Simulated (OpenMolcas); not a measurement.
# C: a chain of runs

Aim: a series of 9 runs (ROHF/def2-SVP, CASSCF(4,4)/def2-SVP, CASPT2(4,4)/def2-SVP, CASPT2[IPEA 0](4,4)/def2-SVP, SC-NEVPT2(4,4)/def2-SVP, PC-NEVPT2(4,4)/def2-SVP, MC-PDFT[tPBE](4,4)/def2-SVP, MC-PDFT[ftPBE](4,4)/def2-SVP, and more) of C. 

The results are computed with OpenMolcas 26.06.

70 further runs of the same task are left out: 70 set aside as unsound or not needed.

### 1 The energy at ROHF/def2-SVP (run 1)

struct.xyz reads:

```xyz
1

C      0.000000     0.000000     0.000000
```

step1.input reads:

```
* C Hartree-Fock
>>> EXPORT MOLCAS_PRINT=2
&GATEWAY
BASLIB=$CurrDir
COORD=struct.xyz
BASIS=def2-SVP
GROUP=NoSym
&SEWARD
&SCF
UHF
SPIN=3
PRORBITALS=0
&RASSCF
FILEORB=$Project.UnaOrb
SPIN=3
NACTEL=2 0 0
INACTIVE=2
RAS2=2
OUTORBITALS=Canonical
ORBLISTING=NoCore
```

The basis set def2-SVP is read from a file made from the Basis Set Exchange's data (not shown).

Run with:

```console
export MOLCAS_MEM=1860
pymolcas step1.input > step1.log
```

Output:

```text
--- Start Module: gateway ---

                                              &GATEWAY

                       available to each process: 1.9 GB of memory, 1 thread

 Basis Set     1 Label: C.DEF2-SVP
 Basis set is read from library:.
 basistype.tbl is not found

++    Symmetry information:
      ---------------------

                    Character Table for C1

                             E
                    a        1  x, y, xy, Rz, z, xz, Ry, yz, Rx, I
--

++    Basis set information:
      ----------------------

      Basis set label: C.DEF2-SVP.........

      Electronic valence basis set:
      ------------------
      Associated Effective Charge   6.000000 au
      Associated Actual Charge      6.000000 au
      Nuclear Model: Point charge

      Shell  nPrim  nBasis  Cartesian Spherical Contaminant
         s       7       3        X
         p       4       2        X
         d       1       1                 X
--

++    Molecular structure info:
      -------------------------

                    ************************************************
                    **** Cartesian Coordinates / bohr, angstrom ****
                    ************************************************

     Center  Label                x              y              z                     x              y              z
        1      C1               0.000000       0.000000       0.000000              0.000000       0.000000       0.000000
--

            Nuclear Potential Energy              0.00000000 au

--- Stop Module: gateway /rc=_RC_ALL_IS_WELL_ ---

--- Start Module: seward ---

                                              &SEWARD

                       available to each process: 1.9 GB of memory, 1 thread

               SEWARD will generate:
                  Multipole Moment integrals up to order  2
                  Kinetic Energy integrals
                  Nuclear Attraction integrals (point charge)
                  One-Electron Hamiltonian integrals
                  Velocity integrals
                  Orbital angular momentum around (  0.0000   0.0000   0.0000 )
                  Velocity quadrupole around (  0.0000   0.0000   0.0000 )
                  Two-Electron Repulsion integrals

                   Integrals are discarded if absolute value <: 1.00E-14
                   Integral cutoff threshold is set to       <: 1.00E-16

            Nuclear Potential Energy              0.00000000 au

      Basis set specifications :
      Symmetry species         a
      Basis functions           14

--- Stop Module: seward /rc=_RC_ALL_IS_WELL_ ---
--- Module seward spent 1 second ---

--- Start Module: scf ---

                                                &SCF

                       available to each process: 1.9 GB of memory, 1 thread

++    Input section:
      --------------

      Header of the integral files:

      Cartesian coordinates in angstrom:
      -----------------------------------------------------
      No.  Label        X            Y            Z
      -----------------------------------------------------
       1   C1         0.00000000   0.00000000   0.00000000
      -----------------------------------------------------
      Nuclear repulsion energy =    0.00000000
--

++    Orbital specifications:
      -----------------------

      Symmetry species               1
                                     a
      Frozen orbitals                0
      Start temperature = 0.500
      End temperature   = 0.010
      Temperature Factor= 0.460
      Deleted orbitals               0
      Total number of orbitals      14
      Number of basis functions     14
--

      Molecular charge                           0.000

++    Optimization specifications:
      ----------------------------

      SCF Algorithm: Conventional USCF
      D(i)-D(i-1) density differences are used
      Number of density matrices in core                 5
      Maximum number of NDDO SCF iterations            400
      Maximum number of HF SCF iterations              400
      Threshold for SCF energy change             1.00E-09
      Threshold for density matrix                1.00E-04
      Threshold for Fock matrix                   1.50E-04
      Threshold for linear dependence             1.00E-09
      Threshold at which DIIS is turned on        1.50E-01
      Maximum depth in the DIIS procedure                5
      Maximum depth in the BFGS Hessian update          30
      Threshold at which QNR/C2DIIS is turned on  7.50E-02
      Threshold for Norm(delta) (QNR/C2DIIS)      1.00E-03
      All orbitals punched on: UHFORB
--

      Input vectors read from INPORB
      Orbital file label: *Guess orbitals

++ Convergence information
                               UHF SCF        iterations: Energy and convergence statistics

Iter     Tot. SCF        One-elec.       Two-elec.     Energy      Max Dij or  Max Fij      DNorm      TNorm      AccCon     Time
         Energy          Energy          Energy        Change      Delta Norm                                                in Sec.
   1   -36.994459932   -50.429939835    13.435479903   0.00E+00    1.27E-01*   1.82E-01*    2.79E+00   1.50E+01   None         0.
   2   -36.982163299   -49.423137484    12.440974185   1.23E-02*   1.22E-01*   1.36E-15     6.97E-01   1.44E+01   EDIIS        0.
   3   -37.296083543   -49.775283864    12.479200321  -3.14E-01*   8.41E-02*   6.02E-02*    7.13E-01   1.45E+01   EDIIS        0.
[... 9 lines of this table left out ...]
  13   -37.644509274   -50.367266295    12.722757022  -5.99E-03*   2.04E-02*   1.53E-02*    1.42E-01   1.48E+01   EDIIS        0.

[... 11 lines left out ...]
       Convergence after  19 Iterations
[... 3 lines left out ...]
 *                                             SCF/KS-DFT Program, Final results                                             *
 *                                                       Final Results                                                       *
[... 37 lines left out ...]
      Title: Natural orbitals
[... 23 lines left out ...]
      Dipole Moment (debye):
[... 31 lines left out ...]
      Nuclear repulsion energy =    0.00000000
[... 40 lines left out ...]
      highest root included in the CI            1
      max. size of the explicit Hamiltonian      1
--

++    Optimization specifications:
      ----------------------------

      RASSCF algorithm: Conventional
      Maximum number of macro iterations       200
      Maximum number of SX iterations          100
      Threshold for RASSCF energy            1.000E-08
      Threshold for max MO rotation          1.000E-01
      Threshold for max BLB element          1.000E-04
      Level shift parameter                  5.000E-01
      Make Quasi-Newton update
--

      The MO-coefficients are taken from the file:
      step1.UnaOrb
      Title:UHF natural orbitals

      Total molecular charge    0.00

      ************************************************************************************************************************
      *                                            Wave function control section                                             *
      ************************************************************************************************************************

                                         RASSCF iterations: Energy and convergence statistics
                                         ----------------------------------------------------

          iter iter root      energy       change     param      element    value   shift minimum  type update hh:mm:ss
 Nr of preliminary CI iterations:   1
        1   1    6    1   -37.64110231    0.00E+00  -3.52E-03    2   5 1 -5.45E-03*  0.31   0.00    SX    NO    0:00:00
        2   1    6    1   -37.64115241   -5.01E-05*  1.17E-03    2   5 1 -2.74E-03*  0.31   0.00    SX    NO    0:00:00
        3   1    5    1   -37.64116126   -8.85E-06*  4.81E-04    2   5 1 -1.26E-03*  0.31   0.00    SX    NO    0:00:00
        4   1    5    1   -37.64116313   -1.87E-06* -2.15E-04    2   5 1 -5.75E-04*  0.31   0.00    SX    NO    0:00:00
        5   1    5    1   -37.64116354   -4.06E-07*  1.88E-04    2   5 1 -2.63E-04*  0.31   1.87    LS   YES    0:00:00
        6   1    4    1   -37.64116365   -1.13E-07* -3.68E-06    2   8 1  1.82E-05   0.31   1.00    QN   YES    0:00:00
        7   1    3    1   -37.64116365   -1.01E-10  -9.78E-07    2   8 1  4.08E-06   0.31   1.28    QN   YES    0:00:00
      Convergence after  7 iterations
        8   1    3    1   -37.64116365   -5.39E-12  -9.78E-07    1   5 1  2.95E-07   0.31   1.28    QN   YES    0:00:00

      ************************************************************************************************************************
                                                      Wave function printout:
                       occupation of active orbitals, and spin coupling of open shells (u,d: Spin up or down)
      ************************************************************************************************************************

      Note: transformation to natural orbitals
      has been made, which may change the order of the CSFs.

      printout of CI-coefficients larger than  0.05 for root  1
      energy=     -37.641164
      conf/sym  11     Coeff  Weight
             1  uu   1.00000 1.00000

      Natural orbitals and occupation numbers for root  1
      sym 1:   1.000000   1.000000

      ************************************************************************************************************************
      *                                                    Final results                                                     *
      ************************************************************************************************************************

++    Final optimization conditions:
      ------------------------------

      Average CI energy                             -37.64116365
      RASSCF energy for state  1                    -37.64116365
      Super-CI energy                                -0.00000000
      RASSCF energy change                           -0.00000000
      Max change in MO coefficients               8.477E-07
      Max non-diagonal density matrix element    -9.776E-07
      Maximum BLB matrix element                  2.954E-07
      (orbital pair   1,   5 in symmetry   1)
      Norm of electronic gradient            3.306E-07
--

      Final state energy(ies):
      ------------------------

::    RASSCF root number  1 Total energy:    -37.64116365

++    Molecular orbitals:
      -------------------

      All orbitals are eigenfunctions of the PT2 Fock matrix

      Molecular orbitals for symmetry species 1: a

      Orbital                 1         2         3         4         5
      Energy           -11.3232   -0.6917   -0.1305   -0.1305    0.0592

     1 C1     1s         0.9925   -0.2968    0.0000    0.0000    0.0000
[... 12 lines of this table left out ...]
    14 C1     3d2+      -0.0004   -0.0015   -0.0000    0.0000   -0.0000
--

      Von Neumann Entropy (Root   1) =  1.00000

      Mulliken population analysis for root number:  1
      -----------------------------------------------

++    Molecular charges:
      ------------------

      Mulliken charges per centre and basis function type
      ---------------------------------------------------

                C1
      1s       4.0000
      2px      0.0214
      2pz      0.9990
      2py      0.9796
      3d2+     0.0000
      3d1+     0.0000
      3d0      0.0000
      3d1-     0.0000
      3d2-     0.0000
      Total    6.0000

      N-E     -0.0000

      Total electronic charge=    6.000000

      Total            charge=   -0.000000
--

      Expectation values of various properties for root number:  1
      -----------------------------------------------------------

++    Molecular properties:
      ---------------------

      Charge (e):
                      =   -0.0000
      Dipole Moment (debye):
      Origin of the operator (angstrom)=    0.0000    0.0000    0.0000
                   X= -2.6388E-14               Y= -1.7548E-14               Z=  4.8226E-14           Total=  5.7707E-14
      Quadrupole Moment (debye*angstrom):
      Origin of the operator (angstrom)=    0.0000    0.0000    0.0000
                  XX= -4.8752E+00              XY=  2.7725E-01              XZ=  5.9812E-02              YY= -6.7538E+00
                  YZ=  8.6429E-03              ZZ= -6.7920E+00
      In traceless form (debye*angstrom)
                  XX=  1.8977E+00              XY=  4.1588E-01              XZ=  8.9718E-02              YY= -9.2021E-01
                  YZ=  1.2964E-02              ZZ= -9.7751E-01
--

      Mulliken spin population analysis for root number:  1
      ---------------------------------------------------

++    Molecular charges:
      ------------------

      Mulliken spin population per centre and basis function type
      ---------------------------------------------------

                C1
      1s       0.0000
      2px      0.0214
      2pz      0.9990
      2py      0.9796
      3d2+     0.0000
      3d1+     0.0000
      3d0      0.0000
      3d1-     0.0000
      3d2-     0.0000
      Total    2.0000

      Total electronic spin=    2.000000
--

      Canonical orbitals are written to the RASORB file
      Natural orbitals for root   1 are written to the RASORB.1 file
      Spin density orbitals for root   1 are written to the SPDORB.1 file

--- Stop Module: rasscf /rc=_RC_ALL_IS_WELL_ ---
--- Module rasscf spent 1 second ---

.##################.
.# Happy landing! #.
.##################.

    Timing: Wall=3.73 User=2.80 System=0.82
```

Wall time 4.2 s (1 thread of AMD EPYC 7R43 (Zen 3), shared host); peak memory 0.37 GiB.

### 2 The C atom: the energy at CASSCF(4,4)/def2-SVP (run 2)

struct.xyz is that of step 1.

step2.input reads:

```
* C CASSCF
&gateway
baslib=$CurrDir
coord=struct.xyz
basis=def2-SVP
group=NoSym
&seward
&rasscf
fileorb=$CurrDir/step1.RasOrb
spin=3
nactel=4 0 0
inactive=1
ras2=4
orblisting=NoCore
```

The basis set def2-SVP is read from a file made from the Basis Set Exchange's data (not shown).

Run the same way, it converges to -37.66003 Eh (log not shown).

Runs 3 to 8 aren't shown in full; the table further down has their settings and results.

### 3 The C atom: the energy at MRCI(4,4)/def2-SVP (run 9)

struct.xyz is that of step 2.

step9.input reads:

```
&GATEWAY
BASLIB=$CurrDir
COORD=struct.xyz
BASIS=def2-SVP
GROUP=NoSym
&SEWARD
&RASSCF
FILEORB=$CurrDir/step2.RasOrb
SPIN=3
NACTEL=4 0 0
INACTIVE=1
RAS2=4
ORBLISTING=NoCore
&MOTRA
LUMORB
FROZEN=1
&GUGA
ELECTRONS=4
SPIN=3
INACTIVE=0
ACTIVE=4
CIALL=1
&MRCI
SDCI
```

The basis set def2-SVP is read from a file made from the Basis Set Exchange's data (not shown).

Run the same way, it converges to -37.71537 Eh (log not shown).

### 4 All runs side by side

```tsv
run	level	active rule	inactive	energy (Eh)	dipole moment (D) of the reference	wall time
1	ROHF/def2-SVP	–	–	-37.641164	0.00	4.2 s
2	CASSCF(4,4)/def2-SVP	full valence	1	-37.660035	0.00	2.8 s
3	CASPT2(4,4)/def2-SVP	full valence	1	-37.704552	0.00	2.8 s
4	CASPT2[IPEA 0](4,4)/def2-SVP	full valence	1	-37.708875	0.00	3.3 s
5	SC-NEVPT2(4,4)/def2-SVP	full valence	1	-37.703074	0.00	3.3 s
6	PC-NEVPT2(4,4)/def2-SVP	full valence	1	-37.703142	0.00	3 s
7	MC-PDFT[tPBE](4,4)/def2-SVP	full valence	1	-37.751250	0.00	3.3 s
8	MC-PDFT[ftPBE](4,4)/def2-SVP	full valence	1	-37.762509	0.00	3.3 s
9	MRCI(4,4)/def2-SVP	full valence	1	-37.715373	0.00	3.3 s
```

### 5 Results

| quantity | value |
| --- | --- |
| C atom, run 9: total energy | -37.71537 Eh |
| C atom, run 9: dipole moment (CASSCF density) | 0.00 D |

**Reading.** Below the ROHF energy at the same shape and in the same basis (def2-SVP): CASSCF(4,4) -18.9 mEh; CASPT2(4,4) -63.4 mEh; CASPT2[IPEA 0](4,4) -67.7 mEh; SC-NEVPT2(4,4) -61.9 mEh; PC-NEVPT2(4,4) -62.0 mEh; MRCI(4,4) -74.2 mEh. Active-space methods hold only the correlation inside their space unless a perturbation or CI step follows. All runs together took 29 s, the longest 4.2 s.
